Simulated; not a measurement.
# AcI3 (ReO3 type): the equilibrium volume, part 2 of 2

Aim: the volume at which the pressure of AcI3 (ReO3 type) vanishes. This structure was made by substitution into a known type, so it needn't be the compound's stable form.

DFT PBE, scalar-relativistic, plane waves, PAW. The steps go on from the part before.

### Step 7. Stepping to 74.924 Å³/atom (PBE, 4×4×4 mesh)

input.yaml

```yaml
crystal:
  lattice:
    - [6.6920618173, 0.0, 0.0]
    - [0.0, 6.6920618173, 0.0]
    - [0.0, 0.0, 6.6920618173]
  atoms:
    - { symbol: Ac, position: [0.0, 0.0, 0.0] }
    - { symbol: I, position: [0.5, 0.0, 0.0] }
    - { symbol: I, position: [0.0, 0.0, 0.5] }
    - { symbol: I, position: [0.0, 0.5, 0.0] }
basis:
  ecutwfc: 600
  ecutrho_ratio: 5
kpoints:
  mp_grid: { grid: [4, 4, 4] }
hamiltonian:
  xc: pbe
scf:
  occupations: { method: gaussian, width: 0.05 }
output:
  forces: true
  stress: true
  eigenvalues: true
```

On the command line:

```
$ dft run input.yaml --threads 2 --pin off --max-ram 3072MiB --backend cpu --events-out ev --progress --plain --runs-dir out
```

The log of the run, cut to the lines that bear on the results:

```text
Warning: RAYON_NUM_THREADS=2 ignored (pool sized by the plan → 2); use --threads N
[...]
Pseudopotentials: kind: paw
Pseudopotential: Ac, paw, valence charge 21, recommended cutoff 590 eV (normal), Ac.paw
Pseudopotential: I, paw, valence charge 17, recommended cutoff 420 eV (normal), I.paw
Functional definition: PBE
[...]
Crystal: 4 atoms, lattice volume = 299.695 Å³
Basis set: ecut = 600 eV, 9939 PW (Γ), exchange–correlation on 120×120×120 points (8 copies of the dense FFT grid, shifted against one another)
Bands: 44, of which v1, the nominal top of the filled ones, is band 36 counted from 1 (35 counted from 0)
Symmetry: 48 space group operations
Space group: Pm-3m (ITA 221), of the structure as read, at distance tolerance 6.7e-5 Å
k-points: 10 of 64
[...]
SCF iter   1: F=—  HF=-38585.498462 eV  |F-HF|=—  |Δ(HF+E_count)|=         —  Δρ=9.26e-2  dr2=7.95e1  ethr=3.10e-3  ⟨swp⟩=14.3  Hψ=2780  notcnv=0
[...]
SCF iter  10: F=-38579.139865 eV  HF=-38579.139865 eV  |F-HF|=6.08e-9  |Δ(HF+E_count)|=   3.06e-6  Δρ=1.19e-6  dr2=6.79e-9  ethr=1.39e-10  ⟨swp⟩=17.5  Hψ=3084  notcnv=0
[...]
SCF converged after 10 iterations
Free energy (F): -38579.139865 eV
[...]
E sigma→0 (E₀):  -38579.139865 eV
Fermi energy:    2.162287 eV
[...]
--- Forces (eV/Å), atoms counted from 1 ---
  atom   1  Ac    -0.00000000     0.00000000    -0.00000000
  atom   2  I      0.00000000    -0.00000000    -0.00000000
  atom   3  I      0.00000000    -0.00000000    -0.00000000
  atom   4  I      0.00000000    -0.00000000    -0.00000000
[...]
--- Stress (GPa, compression-positive) ---
       -1.213672       0.000000      -0.000000
        0.000000      -1.213672      -0.000000
        0.000000      -0.000000      -1.213672
  P = ⅓ Tr σ = -1.2137 GPa (-12.137 kbar)
--- Band table (eV; the first three rows and the last of 10) ---
[...]
```

Wall time 8.2 s (2 threads of Arm Neoverse V2, shared host); peak memory 1.2 GiB.

This gives: volume 74.924 Å³/atom, pressure -1.21 GPa, gap on the mesh 3.00 eV.

### Step 8. Volume 71.178 Å³/atom (PBE, 4×4×4 mesh)

input.yaml, as its differences from that of step 7:

```diff
@@ -2,5 +2,5 @@
   lattice:
-    - [6.6920618173, 0.0, 0.0]
-    - [0.0, 6.6920618173, 0.0]
-    - [0.0, 0.0, 6.6920618173]
+    - [6.5786151245, 0.0, 0.0]
+    - [0.0, 6.5786151245, 0.0]
+    - [0.0, 0.0, 6.5786151245]
   atoms:
```

On the command line:

```
$ dft run input.yaml --threads 2 --pin off --max-ram 3072MiB --backend cpu --events-out ev --progress --plain --runs-dir out
```

The log of the run, cut to the lines that bear on the results:

```text
Warning: RAYON_NUM_THREADS=2 ignored (pool sized by the plan → 2); use --threads N
[...]
Pseudopotentials: kind: paw
Pseudopotential: Ac, paw, valence charge 21, recommended cutoff 590 eV (normal), Ac.paw
Pseudopotential: I, paw, valence charge 17, recommended cutoff 420 eV (normal), I.paw
Functional definition: PBE
[...]
Crystal: 4 atoms, lattice volume = 284.710 Å³
Basis set: ecut = 600 eV, 9459 PW (Γ), exchange–correlation on 120×120×120 points (8 copies of the dense FFT grid, shifted against one another)
Bands: 44, of which v1, the nominal top of the filled ones, is band 36 counted from 1 (35 counted from 0)
Symmetry: 48 space group operations
Space group: Pm-3m (ITA 221), of the structure as read, at distance tolerance 6.6e-5 Å
k-points: 10 of 64
[...]
SCF iter   1: F=—  HF=-38585.755981 eV  |F-HF|=—  |Δ(HF+E_count)|=         —  Δρ=8.59e-2  dr2=6.51e1  ethr=3.10e-3  ⟨swp⟩=14.9  Hψ=2749  notcnv=0
[...]
SCF iter  10: F=-38579.222090 eV  HF=-38579.222090 eV  |F-HF|=1.33e-9  |Δ(HF+E_count)|=   3.66e-7  Δρ=8.10e-7  dr2=5.13e-9  ethr=1.39e-10  ⟨swp⟩=17.5  Hψ=2792  notcnv=0
[...]
SCF converged after 10 iterations
Free energy (F): -38579.222090 eV
[...]
E sigma→0 (E₀):  -38579.222090 eV
Fermi energy:    2.536837 eV
[...]
--- Forces (eV/Å), atoms counted from 1 ---
  atom   1  Ac    -0.00000000    -0.00000000    -0.00000000
  atom   2  I     -0.00000000    -0.00000000     0.00000000
  atom   3  I      0.00000000     0.00000000    -0.00000000
  atom   4  I      0.00000000    -0.00000000     0.00000000
[...]
--- Stress (GPa, compression-positive) ---
       -0.508856       0.000000       0.000000
        0.000000      -0.508856       0.000000
        0.000000       0.000000      -0.508856
  P = ⅓ Tr σ = -0.5089 GPa (-5.089 kbar)
--- Band table (eV; the first three rows and the last of 10) ---
[...]
```

Wall time 7.7 s (2 threads of Arm Neoverse V2, shared host); peak memory 1.1 GiB.

This gives: volume 71.178 Å³/atom, pressure -0.51 GPa, gap on the mesh 3.02 eV.

### Step 9. Volume 69.017 Å³/atom (PBE, 4×4×4 mesh)

input.yaml, as its differences from that of step 8:

```diff
@@ -2,5 +2,5 @@
   lattice:
-    - [6.5786151245, 0.0, 0.0]
-    - [0.0, 6.5786151245, 0.0]
-    - [0.0, 0.0, 6.5786151245]
+    - [6.5113589524, 0.0, 0.0]
+    - [0.0, 6.5113589524, 0.0]
+    - [0.0, 0.0, 6.5113589524]
   atoms:
```

On the command line:

```
$ dft run input.yaml --threads 2 --pin off --max-ram 3072MiB --backend cpu --events-out ev --progress --plain --runs-dir out
```

The log of the run, cut to the lines that bear on the results:

```text
Warning: RAYON_NUM_THREADS=2 ignored (pool sized by the plan → 2); use --threads N
[...]
Pseudopotentials: kind: paw
Pseudopotential: Ac, paw, valence charge 21, recommended cutoff 590 eV (normal), Ac.paw
Pseudopotential: I, paw, valence charge 17, recommended cutoff 420 eV (normal), I.paw
Functional definition: PBE
[...]
Crystal: 4 atoms, lattice volume = 276.067 Å³
Basis set: ecut = 600 eV, 9171 PW (Γ), exchange–correlation on 120×120×120 points (8 copies of the dense FFT grid, shifted against one another)
Bands: 44, of which v1, the nominal top of the filled ones, is band 36 counted from 1 (35 counted from 0)
Symmetry: 48 space group operations
Space group: Pm-3m (ITA 221), of the structure as read, at distance tolerance 6.5e-5 Å
k-points: 10 of 64
[...]
SCF iter   1: F=—  HF=-38585.902592 eV  |F-HF|=—  |Δ(HF+E_count)|=         —  Δρ=8.37e-2  dr2=6.00e1  ethr=3.10e-3  ⟨swp⟩=14.8  Hψ=2703  notcnv=0
[...]
SCF iter  10: F=-38579.236056 eV  HF=-38579.236056 eV  |F-HF|=7.93e-10  |Δ(HF+E_count)|=   1.77e-7  Δρ=6.53e-7  dr2=2.56e-9  ethr=1.39e-10  ⟨swp⟩=18.8  Hψ=2699  notcnv=0
[...]
SCF converged after 10 iterations
Free energy (F): -38579.236056 eV
[...]
E sigma→0 (E₀):  -38579.236056 eV
Fermi energy:    2.769366 eV
[...]
--- Forces (eV/Å), atoms counted from 1 ---
  atom   1  Ac     0.00000000    -0.00000000     0.00000000
  atom   2  I      0.00000000    -0.00000000     0.00000000
  atom   3  I      0.00000000    -0.00000000     0.00000000
  atom   4  I      0.00000000     0.00000000    -0.00000000
[...]
--- Stress (GPa, compression-positive) ---
        0.006178       0.000000       0.000000
       -0.000000       0.006178      -0.000000
        0.000000       0.000000       0.006178
  P = ⅓ Tr σ = 0.0062 GPa (0.062 kbar)
--- Band table (eV; the first three rows and the last of 10) ---
[...]
```

Run time: 7.2 s. Hardware: 2 threads of Arm Neoverse V2, shared host; peak memory 1.1 GiB.

In short: volume 69.017 Å³/atom, pressure 0.01 GPa, mesh gap 3.03 eV.

### Step 10. The same volume again

input.yaml is that of step 9.

On the command line:

```
$ dft run input.yaml --threads 2 --pin off --max-ram 3072MiB --backend cpu --events-out ev --progress --plain --runs-dir out
```

The log of the run, cut to the lines that bear on the results:

```text
Warning: RAYON_NUM_THREADS=2 ignored (pool sized by the plan → 2); use --threads N
[...]
Pseudopotentials: kind: paw
Pseudopotential: Ac, paw, valence charge 21, recommended cutoff 590 eV (normal), Ac.paw
Pseudopotential: I, paw, valence charge 17, recommended cutoff 420 eV (normal), I.paw
Functional definition: PBE
[...]
Crystal: 4 atoms, lattice volume = 276.067 Å³
Basis set: ecut = 600 eV, 9171 PW (Γ), exchange–correlation on 120×120×120 points (8 copies of the dense FFT grid, shifted against one another)
Bands: 44, of which v1, the nominal top of the filled ones, is band 36 counted from 1 (35 counted from 0)
Symmetry: 48 space group operations
Space group: Pm-3m (ITA 221), of the structure as read, at distance tolerance 6.5e-5 Å
k-points: 10 of 64
[...]
SCF iter   1: F=—  HF=-38585.902592 eV  |F-HF|=—  |Δ(HF+E_count)|=         —  Δρ=8.37e-2  dr2=6.00e1  ethr=3.10e-3  ⟨swp⟩=14.8  Hψ=2703  notcnv=0
[...]
SCF iter  10: F=-38579.236056 eV  HF=-38579.236056 eV  |F-HF|=7.93e-10  |Δ(HF+E_count)|=   1.77e-7  Δρ=6.53e-7  dr2=2.56e-9  ethr=1.39e-10  ⟨swp⟩=18.8  Hψ=2699  notcnv=0
[...]
SCF converged after 10 iterations
Free energy (F): -38579.236056 eV
[...]
E sigma→0 (E₀):  -38579.236056 eV
Fermi energy:    2.769366 eV
[...]
--- Forces (eV/Å), atoms counted from 1 ---
  atom   1  Ac     0.00000000    -0.00000000     0.00000000
  atom   2  I      0.00000000    -0.00000000     0.00000000
  atom   3  I      0.00000000    -0.00000000     0.00000000
  atom   4  I      0.00000000     0.00000000    -0.00000000
[...]
--- Stress (GPa, compression-positive) ---
        0.006178       0.000000       0.000000
       -0.000000       0.006178      -0.000000
        0.000000       0.000000       0.006178
  P = ⅓ Tr σ = 0.0062 GPa (0.062 kbar)
--- Band table (eV; the first three rows and the last of 10) ---
[...]
```

It took 7.2 s on 2 threads of Arm Neoverse V2, shared host; peak memory 1.1 GiB.

Read off: volume 69.017 Å³/atom, pressure 0.01 GPa, mesh gap 3.03 eV.

### Step 11. Pressure against volume so far

| step | level | mesh | relaxed | volume (Å³/atom) | pressure (GPa) |
| --- | --- | --- | --- | --- | --- |
| 2 | PBE | 4×4×4 | nothing | 93.682 | -2.71 |
| 3 | PBE | 4×4×4 | nothing | 91.987 | -2.66 |
| 4 | PBE | 4×4×4 | nothing | 87.387 | -2.46 |
| 5 | PBE | 4×4×4 | nothing | 83.018 | -2.16 |
| 6 | PBE | 4×4×4 | nothing | 78.867 | -1.76 |
| 7 | PBE | 4×4×4 | nothing | 74.924 | -1.21 |
| 8 | PBE | 4×4×4 | nothing | 71.178 | -0.51 |
| 9 | PBE | 4×4×4 | nothing | 69.017 | 0.01 |
| 10 | PBE | 4×4×4 | nothing | 69.017 | 0.01 |

The cell before and after:

| cell as typed | before | after | change |
| --- | --- | --- | --- |
| a (Å) | 7.209 | 6.511 | -9.7 % |
| b (Å) | 7.209 | 6.511 | -9.7 % |
| c (Å) | 7.209 | 6.511 | -9.7 % |
| volume (Å³/atom) | 93.682 | 69.017 | -26.3 % |
| shortest distance (Å) | 3.605 | 3.256 | -9.7 % |
| space group | Pm-3m | Pm-3m | same |

### Step 12. Results

What follows sums up all 2 parts. Changes of volume or cell count from the first structure of part 1.

```
         quantity                                                                      value
           volume                                                             69.017 Å³/atom
         pressure                                                                   0.01 GPa
conventional cell  a = 6.511 Å, b = 6.511 Å, c = 6.511 Å, α = 90.00°, β = 90.00°, γ = 90.00°
  gap on the mesh                                                                    3.03 eV
```

From the first run shown, the volume went from 93.68 to 69.02 Å³/atom (-26.3 %) in 9 runs, where the pressure is zero within 0.01 GPa. Spin–orbit coupling is left out, though the cell holds Ac; in elements this heavy it can shift levels and gaps by tenths of an eV.

These are semilocal Kohn-Sham gaps, which aren't the measured quantity. Such gaps usually fall short of the measured ones; spin-orbit coupling, left out here, narrows gaps with I, so the two errors partly cancel.
